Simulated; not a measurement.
# NaTe3As: one candidate structure, part 3 of 4

Where does NaTe3As go from the start given, rhombohedral perovskite type (R-3c, No. 167)?

DFT PBE, scalar-relativistic, plane waves, PAW. Earlier steps stand in the parts before.

## 4. Relaxing cell and atoms

File input.yaml:

```yaml
crystal:
  lattice:
    - [4.2421577655, 2.4492109278, 4.7024740941]
    - [-4.2421577655, 2.4492109278, 4.7024740941]
    - [0.0, -4.8984218557, 4.7024740941]
  atoms:
    - { symbol: Na, position: [0.75, 0.75, 0.75] }
    - { symbol: Na, position: [0.25, 0.25, 0.25] }
    - { symbol: Te, position: [0.1366227282, 0.3633772718, 0.75] }
    - { symbol: Te, position: [0.3633772718, 0.75, 0.1366227282] }
    - { symbol: Te, position: [0.8633772718, 0.6366227282, 0.25] }
    - { symbol: Te, position: [0.25, 0.8633772718, 0.6366227282] }
    - { symbol: Te, position: [0.6366227282, 0.25, 0.8633772718] }
    - { symbol: Te, position: [0.75, 0.1366227282, 0.3633772718] }
    - { symbol: As, position: [0.5, 0.5, 0.5] }
    - { symbol: As, position: [0.0, 0.0, 0.0] }
basis:
  ecutwfc: 420
kpoints:
  mp_grid: { grid: [6, 6, 6] }
hamiltonian:
  xc: pbe
scf:
  occupations: { method: gaussian, width: 0.1 }
output:
  forces: true
  stress: true
  eigenvalues: true
relax:
  adjacent_minimum: "off"
  f_tol: 0.01
  max_steps: 80
  cell: { stress_tol: 0.05 }
```

Run with:

```
dft run input.yaml --threads 1 --pin off --max-ram 2560MiB --backend cpu --events-out ev --progress --plain --runs-dir out
```

Standard output:

```text
Warning: RAYON_NUM_THREADS=1 ignored (pool sized by the plan → 1); use --threads N
Engine: dft, aarch64-unknown-linux-gnu
Pseudopotentials: kind: paw
Pseudopotential: Na, paw, valence charge 9, recommended cutoff 420 eV (normal), Na.paw
Pseudopotential: Te, paw, valence charge 16, recommended cutoff 420 eV (normal), Te.paw
Pseudopotential: As, paw, valence charge 15, recommended cutoff 420 eV (normal), As.paw
Functional definition: PBE
  parameter kappa = 0.804
  parameter beta = 0.06672455060314922
  exchange = pbe_x(kappa = kappa, mu = beta*pi^2/3)
  correlation = pbe_c(beta = beta)
Crystal: 10 atoms, lattice volume = 293.151 Å³
Basis set: ecut = 420 eV, 5745 PW (Γ), exchange–correlation on 96×96×96 points (8 copies of the dense FFT grid, shifted against one another)
Bands: 87, of which v1, the nominal top of the filled ones, is band 72 counted from 1 (71 counted from 0)
Symmetry: 12 space group operations
Space group: R-3c (ITA 167), of the structure as read, at distance tolerance 6.6e-5 Å
k-points: 32 of 216
Non-local potential: Na, projectors of the file, l = 0: 3, l = 1: 2, l = 2: 1
Non-local potential: Te, projectors of the file, l = 0: 2, l = 1: 2, l = 2: 2, l = 3: 2
Non-local potential: As, projectors of the file, l = 0: 2, l = 1: 2, l = 2: 3, l = 3: 1
PAW form: soft (Blöchl's): semilocal exchange-correlation on the pseudo side does not see the compensation charge
PAW one-centre angular grid: Na, 110 points (default); XC on 64 Gauss nodes
PAW one-centre angular grid: Te, 590 points (default); XC on 64 Gauss nodes
PAW one-centre angular grid: As, 590 points (default); XC on 64 Gauss nodes
Initial density: superposition of atomic densities (neutral atoms: chi_scale 0, normalization atom), corrected by the library's trained network
Initial wavefunctions: pseudopotential atomic-orbital guess
Functional: x = pbe(κ = 0.804, μ = 0.2195149727645171), c = pbe(β = 0.06672455060314922)
SCF iter   1: F=—  HF=-54566.027360 eV  |F-HF|=—  |Δ(HF+E_count)|=         —  Δρ=1.64e-3  dr2=9.83e-3  ethr=1.77e-3  ⟨swp⟩=6.7  Hψ=10789  notcnv=0  defer=37
preconditioner: auto → Kerker (q_TF=auto, 2.423 Å⁻¹)  [metal: Δε(μ)=0.027 eV  Ē_g=8.612 eV  σ=0.100 eV  W_gap=0.15  n_scr=68 (ndim 8)  ℏωp=15.0 eV  f_vac=0.000  D(μ)=6.45/eV (n_scr^D=50)]
SCF iter   2: F=—  HF=-54566.021660 eV  |F-HF|=—  |Δ(HF+E_count)|=   5.70e-3  Δρ=1.09e-3  dr2=5.78e-3  ethr=6.83e-6  ⟨swp⟩=2.0  Hψ=5479  notcnv=0  defer=70
SCF iter   3: F=—  HF=-54566.021749 eV  |F-HF|=—  |Δ(HF+E_count)|=   8.93e-5  Δρ=3.62e-4  dr2=6.28e-4  ethr=4.01e-6  ⟨swp⟩=2.0  Hψ=3304  notcnv=0  defer=70
SCF iter   4: F=—  HF=-54566.021555 eV  |F-HF|=—  |Δ(HF+E_count)|=   1.94e-4  Δρ=2.04e-4  dr2=1.56e-4  ethr=4.36e-7  ⟨swp⟩=3.0  Hψ=5006  notcnv=0  defer=70
SCF iter   5: F=—  HF=-54566.021527 eV  |F-HF|=—  |Δ(HF+E_count)|=   2.84e-5  Δρ=4.97e-5  dr2=2.41e-5  ethr=1.09e-7  ⟨swp⟩=2.0  Hψ=4808  notcnv=0  defer=70
SCF iter   6: F=—  HF=-54566.021401 eV  |F-HF|=—  |Δ(HF+E_count)|=   1.26e-4  Δρ=2.96e-5  dr2=5.51e-6  ethr=1.67e-8  ⟨swp⟩=2.1  Hψ=3262  notcnv=0  defer=70
SCF iter   7: F=—  HF=-54566.021399 eV  |F-HF|=—  |Δ(HF+E_count)|=   1.60e-6  Δρ=1.22e-5  dr2=7.55e-7  ethr=3.83e-9  ⟨swp⟩=2.0  Hψ=4869  notcnv=0  defer=70
SCF iter   8: F=—  HF=-54566.021399 eV  |F-HF|=—  |Δ(HF+E_count)|=   2.36e-7  Δρ=4.35e-6  dr2=1.16e-7  ethr=5.24e-10  ⟨swp⟩=2.0  Hψ=3848  notcnv=0  defer=70
SCF iter   9: F=-54566.021399 eV  HF=-54566.021399 eV  |F-HF|=5.25e-9  |Δ(HF+E_count)|=   4.54e-8  Δρ=2.08e-6  dr2=2.64e-8  ethr=6.94e-11  ⟨swp⟩=10.6  Hψ=11931  notcnv=0
SCF 1 converged in 9 iterations: F = -54566.021399 eV  dr2 = 2.64e-8
relax step   1: F+E_penalty+E_count = -54566.02139911 eV  Δ(F+E_penalty+E_count) = +0.000e0 eV  max|allowed force component| = 3.652e-4 eV/Å  Δτ_max = 0.0000 Å  P = +0.089 GPa  Ω = 293.151 Å³  (9 SCF iters, dr2 threshold 1.00e-7 eV, accepted)
Crystal: 10 atoms, lattice volume = 293.800 Å³
Basis set: ecut = 420 eV, 5781 PW (Γ), exchange–correlation on 96×96×96 points (8 copies of the dense FFT grid, shifted against one another)
Initial density: handed on by an earlier stage of this run
Initial wavefunctions: those handed on with the density
iter 1 solved again at ethr=9.56e-8 eV; its pass at ethr=3.10e-3 eV (dr2=1.38e-4 eV) is discarded
SCF iter   1: F=—  HF=-54566.022498 eV  |F-HF|=—  |Δ(HF+E_count)|=         —  Δρ=1.41e-4  dr2=1.19e-4  ethr=9.56e-8  ⟨swp⟩=3.0  Hψ=12015  notcnv=0
preconditioner: auto → Kerker (q_TF=auto, 2.423 Å⁻¹)  [metal: Δε(μ)=0.031 eV  Ē_g=8.593 eV  σ=0.100 eV  W_gap=0.17  n_scr=68 (ndim 8)  ℏωp=15.0 eV  f_vac=0.000  D(μ)=6.56/eV (n_scr^D=50)]
SCF iter   2: F=—  HF=-54566.022487 eV  |F-HF|=—  |Δ(HF+E_count)|=   1.09e-5  Δρ=8.44e-5  dr2=4.62e-5  ethr=8.28e-8  ⟨swp⟩=1.0  Hψ=2784  notcnv=0
SCF iter   3: F=—  HF=-54566.022305 eV  |F-HF|=—  |Δ(HF+E_count)|=   1.83e-4  Δρ=2.56e-5  dr2=5.55e-6  ethr=3.21e-8  ⟨swp⟩=2.2  Hψ=3267  notcnv=0
SCF iter   4: F=—  HF=-54566.022304 eV  |F-HF|=—  |Δ(HF+E_count)|=   8.32e-7  Δρ=1.35e-5  dr2=1.29e-6  ethr=3.86e-9  ⟨swp⟩=2.0  Hψ=4068  notcnv=0
SCF iter   5: F=—  HF=-54566.022303 eV  |F-HF|=—  |Δ(HF+E_count)|=   3.62e-7  Δρ=6.66e-6  dr2=2.57e-7  ethr=8.98e-10  ⟨swp⟩=2.0  Hψ=4062  notcnv=0
SCF iter   6: F=-54566.022303 eV  HF=-54566.022303 eV  |F-HF|=1.83e-8  |Δ(HF+E_count)|=   2.41e-8  Δρ=2.80e-6  dr2=5.38e-8  ethr=4.65e-11  ⟨swp⟩=7.0  Hψ=10735  notcnv=0
SCF 2 converged in 6 iterations: F = -54566.022303 eV  dr2 = 5.38e-8
relax step   2: F+E_penalty+E_count = -54566.02230327 eV  Δ(F+E_penalty+E_count) = -9.042e-4 eV  max|allowed force component| = 5.940e-3 eV/Å  Δτ_max = 0.0007 Å  P = -0.036 GPa  Ω = 293.800 Å³  energy of the carried Pulay correction = -8.321e-5 eV  (6 SCF iters, dr2 threshold 6.70e-8 eV, accepted)
Crystal: 10 atoms, lattice volume = 293.501 Å³
Basis set: ecut = 420 eV, 5757 PW (Γ), exchange–correlation on 96×96×96 points (8 copies of the dense FFT grid, shifted against one another)
iter 1 solved again at ethr=2.58e-7 eV; its pass at ethr=3.10e-3 eV (dr2=3.72e-4 eV) is discarded
SCF iter   1: F=—  HF=-54566.023420 eV  |F-HF|=—  |Δ(HF+E_count)|=         —  Δρ=2.64e-4  dr2=3.85e-4  ethr=2.58e-7  ⟨swp⟩=3.0  Hψ=12326  notcnv=0
preconditioner: auto → Kerker (q_TF=auto, 2.423 Å⁻¹)  [metal: Δε(μ)=0.026 eV  Ē_g=8.592 eV  σ=0.100 eV  W_gap=0.14  n_scr=68 (ndim 8)  ℏωp=15.0 eV  f_vac=0.000  D(μ)=6.67/eV (n_scr^D=50)]
SCF iter   2: F=—  HF=-54566.023368 eV  |F-HF|=—  |Δ(HF+E_count)|=   5.17e-5  Δρ=1.45e-4  dr2=1.11e-4  ethr=2.58e-7  ⟨swp⟩=1.0  Hψ=2784  notcnv=0
SCF iter   3: F=—  HF=-54566.023348 eV  |F-HF|=—  |Δ(HF+E_count)|=   1.97e-5  Δρ=4.11e-5  dr2=9.54e-6  ethr=7.70e-8  ⟨swp⟩=2.0  Hψ=3161  notcnv=0
SCF iter   4: F=—  HF=-54566.023192 eV  |F-HF|=—  |Δ(HF+E_count)|=   1.56e-4  Δρ=2.23e-5  dr2=2.34e-6  ethr=6.62e-9  ⟨swp⟩=2.0  Hψ=4073  notcnv=0
SCF iter   5: F=—  HF=-54566.023193 eV  |F-HF|=—  |Δ(HF+E_count)|=   6.57e-7  Δρ=6.77e-6  dr2=1.72e-7  ethr=1.62e-9  ⟨swp⟩=2.0  Hψ=3539  notcnv=0
SCF iter   6: F=-54566.023193 eV  HF=-54566.023193 eV  |F-HF|=2.82e-9  |Δ(HF+E_count)|=   1.00e-7  Δρ=2.06e-6  dr2=1.95e-8  ethr=2.49e-11  ⟨swp⟩=7.2  Hψ=10983  notcnv=0
the search or the solves at the SCF's close seem to have found levels that the self-consistency loop had missed (the run counts 1). By its estimate they hold under 1e-12 electrons; where the run keeps them, the occupations were computed again with them
SCF 3 converged in 6 iterations: F = -54566.023193 eV  dr2 = 1.95e-8
relax step   3: F+E_penalty+E_count = -54566.02319319 eV  Δ(F+E_penalty+E_count) = -8.899e-4 eV  max|allowed force component| = 2.967e-3 eV/Å  Δτ_max = 0.0032 Å  P = -0.043 GPa  Ω = 293.501 Å³  energy of the carried Pulay correction = -4.946e-5 eV  (6 SCF iters, dr2 threshold 3.59e-8 eV, accepted)
Crystal: 10 atoms, lattice volume = 292.997 Å³
Basis set: ecut = 420 eV, 5769 PW (Γ), exchange–correlation on 96×96×96 points (8 copies of the dense FFT grid, shifted against one another)
iter 1 solved again at ethr=9.75e-8 eV; its pass at ethr=3.10e-3 eV (dr2=1.40e-4 eV) is discarded
SCF iter   1: F=—  HF=-54566.023601 eV  |F-HF|=—  |Δ(HF+E_count)|=         —  Δρ=1.55e-4  dr2=1.43e-4  ethr=9.75e-8  ⟨swp⟩=3.0  Hψ=12097  notcnv=0
preconditioner: auto → Kerker (q_TF=auto, 2.424 Å⁻¹)  [metal: Δε(μ)=0.024 eV  Ē_g=8.596 eV  σ=0.100 eV  W_gap=0.14  n_scr=68 (ndim 8)  ℏωp=15.0 eV  f_vac=0.000  D(μ)=6.71/eV (n_scr^D=50)]
SCF iter   2: F=—  HF=-54566.023589 eV  |F-HF|=—  |Δ(HF+E_count)|=   1.29e-5  Δρ=8.33e-5  dr2=3.89e-5  ethr=9.75e-8  ⟨swp⟩=1.0  Hψ=2784  notcnv=0
SCF iter   3: F=—  HF=-54566.023465 eV  |F-HF|=—  |Δ(HF+E_count)|=   1.24e-4  Δρ=2.46e-5  dr2=3.56e-6  ethr=2.70e-8  ⟨swp⟩=2.0  Hψ=3538  notcnv=0
SCF iter   4: F=—  HF=-54566.023427 eV  |F-HF|=—  |Δ(HF+E_count)|=   3.78e-5  Δρ=1.34e-5  dr2=9.84e-7  ethr=2.47e-9  ⟨swp⟩=2.0  Hψ=4065  notcnv=0
SCF iter   5: F=—  HF=-54566.023427 eV  |F-HF|=—  |Δ(HF+E_count)|=   1.03e-7  Δρ=4.57e-6  dr2=8.96e-8  ethr=6.83e-10  ⟨swp⟩=2.0  Hψ=3509  notcnv=0
SCF iter   6: F=—  HF=-54566.023427 eV  |F-HF|=—  |Δ(HF+E_count)|=   1.89e-8  Δρ=1.70e-6  dr2=1.69e-8  ethr=6.22e-11  ⟨swp⟩=2.1  Hψ=5094  notcnv=0
SCF iter   7: F=-54566.023427 eV  HF=-54566.023427 eV  |F-HF|=1.21e-9  |Δ(HF+E_count)|=   1.91e-9  Δρ=6.44e-7  dr2=2.93e-9  ethr=7.75e-12  ⟨swp⟩=5.1  Hψ=9826  notcnv=0
SCF 4 converged in 7 iterations: F = -54566.023427 eV  dr2 = 2.93e-9
relax step   4: F+E_penalty+E_count = -54566.02342705 eV  Δ(F+E_penalty+E_count) = -2.339e-4 eV  max|allowed force component| = 1.193e-4 eV/Å  Δτ_max = 0.0011 Å  P = -0.007 GPa  Ω = 292.997 Å³  energy of the carried Pulay correction = +1.153e-5 eV  (7 SCF iters, dr2 threshold 1.12e-8 eV, accepted)
Initial wavefunctions: pseudopotential atomic-orbital guess (no wavefunctions were taken with the density)
iter 1 solved again at ethr=3.91e-7 eV; its pass at ethr=3.10e-3 eV (dr2=5.63e-4 eV) is discarded
SCF iter   1: F=—  HF=-54566.022560 eV  |F-HF|=—  |Δ(HF+E_count)|=         —  Δρ=1.39e-4  dr2=1.19e-6  ethr=3.91e-7  ⟨swp⟩=3.1  Hψ=17560  notcnv=0
preconditioner: auto → Kerker (q_TF=auto, 2.424 Å⁻¹)  [metal: Δε(μ)=0.025 eV  Ē_g=8.596 eV  σ=0.100 eV  W_gap=0.14  n_scr=68 (ndim 8)  ℏωp=15.0 eV  f_vac=0.000  D(μ)=6.69/eV (n_scr^D=50)]
SCF iter   2: F=—  HF=-54566.023161 eV  |F-HF|=—  |Δ(HF+E_count)|=   6.02e-4  Δρ=7.03e-5  dr2=3.07e-7  ethr=8.27e-10  ⟨swp⟩=2.1  Hψ=5111  notcnv=0
SCF iter   3: F=—  HF=-54566.023417 eV  |F-HF|=—  |Δ(HF+E_count)|=   2.56e-4  Δρ=2.12e-6  dr2=4.27e-9  ethr=2.14e-10  ⟨swp⟩=2.0  Hψ=5097  notcnv=0
SCF iter   4: F=—  HF=-54566.023417 eV  |F-HF|=—  |Δ(HF+E_count)|=   3.72e-8  Δρ=6.10e-7  dr2=6.02e-10  ethr=2.97e-12  ⟨swp⟩=2.1  Hψ=4554  notcnv=0
SCF iter   5: F=—  HF=-54566.023417 eV  |F-HF|=—  |Δ(HF+E_count)|=  7.20e-10  Δρ=1.53e-7  dr2=1.44e-10  ethr=1.00e-12  ⟨swp⟩=7.2  Hψ=12039  notcnv=0
SCF iter   6: F=-54566.023417 eV  HF=-54566.023417 eV  |F-HF|=5.09e-11  |Δ(HF+E_count)|=  2.91e-11  Δρ=1.04e-7  dr2=7.05e-11  ethr=1.00e-12  ⟨swp⟩=4.0  Hψ=8297  notcnv=0
SCF 5 converged in 6 iterations: F = -54566.023417 eV  dr2 = 7.05e-11
relax step   5: F+E_penalty+E_count = -54566.02341710 eV  Δ(F+E_penalty+E_count) = +9.947e-6 eV  max|allowed force component| = 1.153e-4 eV/Å  Δτ_max = 0.0000 Å  P = -0.008 GPa  Ω = 292.997 Å³  stress off target by 8.05e-3 GPa  SCF on the basis re-selected at this cell (its energy is not comparable with the rows above)  (6 SCF iters)
basis re-selected at this cell: Δ(F+E_penalty+E_count) = +9.947e-6 eV, ΔP = -0.000 GPa vs the last step (what re-selecting the basis moved, of the pressure what is left beyond the Pulay correction that the steps carried, after the strain that the cell walked since its last selection, with what the two solves' SCF thresholds leave and, on support functions, any second-order correction that the steps lacked; it is no measure of the basis error at this ecutwfc). This SCF's stress stands 8.05e-3 GPa from its target on what of the cell is left free (relax.cell.stress_tol is 5.00e-2 GPa) and its largest allowed force component is 1.15e-4 eV/Å (relax.f_tol is 1.00e-2 eV/Å): within both
SCF converged after 6 iterations
Free energy (F): -54566.023417 eV
Harris-Foulkes:  -54566.023417 eV  (|F-HF|=5.09e-11)
Internal energy: -54565.989947 eV  (E = F + TS)
E sigma→0 (E₀):  -54566.006682 eV
Entropy (-TS):   -0.033470 eV (-3.347 meV/atom)
Fermi energy:    7.904378 eV
--- Per-component energies (eV) ---
  E_band       = -2536.867836
  E_kinetic    = 1525.115716
  E_local      = -14034.775288  (includes V_loc(G=0)·N_el)
  E_nonlocal   = -2974.001824
  E_hartree    = 7859.241271
  E_xc         = -980.321669
  E_vxc        = -880.777580  (∫ρ·V_xc dr)
  E_paw        = -32167.666470  (= ΣΔE_a)
  E_vpaw       = -1890.910422  (= ΣTr[D̂ρ^β])
  E_aug_tail   = -0.001067  (compensation charges beyond the density's cutoff)
  E_ewald      = -13793.580616
  E_smearing   = -0.033470  (= −TS)
  E_closure    = 0.000000  (closes the sum)
  Σ components = -54566.023417   (vs F -54566.023417, Δ=0.00e0)
--- Forces (eV/Å), atoms counted from 1 ---
  atom   1  Na    -0.00000000     0.00000000     0.00000000
  atom   2  Na     0.00000000    -0.00000000    -0.00000000
  atom   3  Te    -0.00011533     0.00000000    -0.00000000
  atom   4  Te     0.00005767     0.00009988     0.00000000
  atom   5  Te     0.00011533     0.00000000    -0.00000000
  atom   6  Te    -0.00005767     0.00009988     0.00000000
  atom   7  Te    -0.00005767    -0.00009988    -0.00000000
  atom   8  Te     0.00005767    -0.00009988    -0.00000000
  atom   9  As    -0.00000000     0.00000000     0.00000000
  atom  10  As    -0.00000000    -0.00000000     0.00000000
  max |Σ_I F_I| component: 2.67e-18 eV/Å
--- Stress (GPa, compression-positive) ---
       -0.008048       0.000000       0.000000
        0.000000      -0.008048      -0.000000
       -0.000000      -0.000000      -0.006728
  P = ⅓ Tr σ = -0.0076 GPa (-0.076 kbar)
--- Band table (eV; the first three rows and the last of 32) ---
  k-point 0: bands = ["-44.2547", "-44.2547", "-28.9196", "-28.9196", "-28.9178", "-28.9168", "-28.9168", "-28.9161", "-28.9039", "-28.9019", "-28.9019", "-28.8940", "-28.8940", "-28.8909", "-28.8477", "-28.8466", "-28.8466", "-28.8466", "-28.8465", "-28.8465", "-28.7740", "-28.7740", "-28.7728", "-28.7705", "-28.7705", "-28.7683", "-28.7682", "-28.7673", "-28.7671", "-28.7671", "-28.7655", "-28.7655", "-28.2485", "-28.2485", "-28.2463", "-28.2463", "-28.2061", "-28.2061", "-28.2051", "-28.2051", "-28.1942", "-28.1935", "-16.1785", "-16.1783", "-16.1681", "-16.1681", "-16.1676", "-16.1676", "-5.3576", "-3.5055", "-3.3164", "-3.3164", "-2.3617", "-2.3617", "-1.8301", "-0.7649", "2.4306", "2.4306", "3.9235", "4.0599", "4.0599", "4.4161", "5.3049", "5.8840", "5.8840", "5.9059", "5.9059", "7.0775", "7.0775", "7.4822", "7.6877", "7.9032", "8.5161", "8.5161", "8.8122", "9.9960", "9.9960", "10.8708", "10.9727", "11.0511", "12.0467", "12.0467", "12.8631", "12.8631", "14.2677", "14.2677", "14.6432"]
  k-point 1: bands = ["-44.2547", "-44.2547", "-28.9195", "-28.9195", "-28.9179", "-28.9170", "-28.9169", "-28.9164", "-28.9036", "-28.9019", "-28.9013", "-28.8945", "-28.8938", "-28.8911", "-28.8476", "-28.8467", "-28.8466", "-28.8466", "-28.8465", "-28.8464", "-28.7739", "-28.7738", "-28.7727", "-28.7707", "-28.7704", "-28.7686", "-28.7679", "-28.7673", "-28.7671", "-28.7671", "-28.7657", "-28.7656", "-28.2484", "-28.2484", "-28.2465", "-28.2465", "-28.2061", "-28.2061", "-28.2052", "-28.2052", "-28.1942", "-28.1936", "-16.1785", "-16.1783", "-16.1681", "-16.1681", "-16.1677", "-16.1677", "-5.2912", "-3.9174", "-3.2665", "-2.9063", "-2.4501", "-2.3410", "-1.8501", "-0.9203", "2.5820", "2.6374", "3.7600", "4.2342", "4.3508", "4.4121", "5.2426", "5.3130", "5.5952", "6.1779", "6.2148", "6.4290", "6.8913", "7.6155", "7.9963", "8.3164", "8.5343", "8.6355", "8.7086", "9.7899", "10.0259", "10.7840", "10.9704", "11.1210", "11.6827", "11.9790", "12.7909", "13.1753", "14.0074", "14.0639", "14.3958"]
  k-point 2: bands = ["-44.2547", "-44.2547", "-28.9191", "-28.9190", "-28.9179", "-28.9176", "-28.9173", "-28.9171", "-28.9028", "-28.9019", "-28.8997", "-28.8958", "-28.8933", "-28.8917", "-28.8474", "-28.8469", "-28.8466", "-28.8466", "-28.8465", "-28.8464", "-28.7736", "-28.7733", "-28.7726", "-28.7711", "-28.7701", "-28.7690", "-28.7677", "-28.7674", "-28.7669", "-28.7669", "-28.7661", "-28.7660", "-28.2480", "-28.2480", "-28.2469", "-28.2469", "-28.2059", "-28.2059", "-28.2054", "-28.2053", "-28.1940", "-28.1937", "-16.1784", "-16.1784", "-16.1680", "-16.1680", "-16.1678", "-16.1678", "-5.0962", "-4.3816", "-3.1238", "-2.6708", "-2.4496", "-2.2867", "-1.8817", "-1.2900", "2.9852", "3.1533", "3.6560", "4.2069", "4.5010", "4.5518", "5.0000", "5.2427", "5.6182", "5.9124", "5.9456", "6.1837", "6.6017", "7.7215", "7.9415", "8.1827", "8.6087", "8.7628", "9.3205", "9.8647", "10.3014", "10.5975", "10.9148", "11.1700", "11.2811", "11.6686", "12.9860", "13.2416", "13.2537", "13.9266", "14.3069"]
  k-point 31: bands = ["-44.2547", "-44.2547", "-28.9190", "-28.9190", "-28.9183", "-28.9183", "-28.9183", "-28.9183", "-28.8977", "-28.8977", "-28.8977", "-28.8977", "-28.8953", "-28.8953", "-28.8469", "-28.8469", "-28.8467", "-28.8467", "-28.8467", "-28.8467", "-28.7714", "-28.7714", "-28.7708", "-28.7708", "-28.7708", "-28.7708", "-28.7679", "-28.7679", "-28.7679", "-28.7679", "-28.7670", "-28.7670", "-28.2474", "-28.2474", "-28.2474", "-28.2474", "-28.2056", "-28.2056", "-28.2056", "-28.2056", "-28.1939", "-28.1939", "-16.1784", "-16.1784", "-16.1679", "-16.1679", "-16.1679", "-16.1679", "-4.5430", "-4.5430", "-2.9935", "-2.9935", "-2.9935", "-2.9935", "-1.3075", "-1.3075", "4.0285", "4.0285", "4.0285", "4.0285", "4.7914", "4.7914", "5.7624", "5.7624", "6.1830", "6.1830", "6.1830", "6.1830", "6.6497", "6.6497", "6.8746", "6.8746", "6.8746", "6.8746", "10.2050", "10.2050", "10.2050", "10.2050", "10.6300", "10.6300", "12.4017", "12.4017", "13.3879", "13.3879", "13.3879", "13.3879", "13.7569"]
--- Relaxed structure (4 steps of the walk, 4 accepted, 1 SCFs on fresh bases) ---
  F+E_penalty+E_count = -54566.02341710 eV   max|allowed force component| = 1.153e-4 eV/Å   (the final SCF, on the basis selected at the relaxed cell)
  cell:  # Å, volume = 292.9968 Å³
    - [4.263010629550427, 2.46125033451268, 4.654139835278999]
    - [-4.263010629550427, 2.46125033451268, 4.654139835278999]
    - [-9.332775853658287e-19, -4.9225006690748465, 4.654139835252829]
  atoms:
    - { symbol: Na, position: [0.7499999999999999, 0.7499999999999999, 0.7499999999999999] }
    - { symbol: Na, position: [0.24999999999999997, 0.24999999999999997, 0.25] }
    - { symbol: Te, position: [0.13721682863362644, 0.3627831713663737, 0.75] }
    - { symbol: Te, position: [0.3627831713663735, 0.7499999999999999, 0.13721682863362633] }
    - { symbol: Te, position: [0.8627831713663736, 0.6372168286336263, 0.2500000000000001] }
    - { symbol: Te, position: [0.2499999999999999, 0.8627831713663735, 0.6372168286336264] }
    - { symbol: Te, position: [0.6372168286336265, 0.2500000000000001, 0.8627831713663736] }
    - { symbol: Te, position: [0.75, 0.1372168286336264, 0.36278317136637367] }
    - { symbol: As, position: [0.49999999999999994, 0.49999999999999994, 0.5] }
    - { symbol: As, position: [2.1145252223983223e-21, 8.366352517470174e-22, -2.9511604742287897e-21] }
```

Run time: 4.8 min. Hardware: 1 thread of Arm Neoverse V1, shared host; peak memory 0.89 GiB.

Step by step:

```
step  E - E(step 1) (eV/cell)  largest force component (eV/Å)  pressure (GPa)  volume (Å³)
   1                   0.0000                          0.0004            0.09       293.15
   2                  -0.0009                          0.0059           -0.04       293.80
   3                  -0.0018                          0.0030           -0.04       293.50
   4                  -0.0020                          0.0001           -0.01       293.00
   5                  -0.0020                          0.0001           -0.01       293.00
```

Step 1 is the start. Step 5 repeats the geometry before it on a plane-wave basis chosen anew for that cell, so its energy need not be comparable with the rows above.

Lengths and angles in the start's conventional setting:

|  | before | after | change |
| --- | --- | --- | --- |
| a (Å) | 8.484 | 8.526 | +0.5 % |
| b (Å) | 8.484 | 8.526 | +0.5 % |
| c (Å) | 14.107 | 13.962 | -1.0 % |
| volume (Å³/atom) | 29.32 | 29.30 | -0.1 % |
| shortest distance (Å) | 2.882 | 2.887 | +0.2 % |
| space group (0.01 Å) | R-3c | R-3c | same |

Forces and stress were held to the start's 12 operations: a distortion of lower symmetry was not tested.

(Part 3 of 4 ends here.)
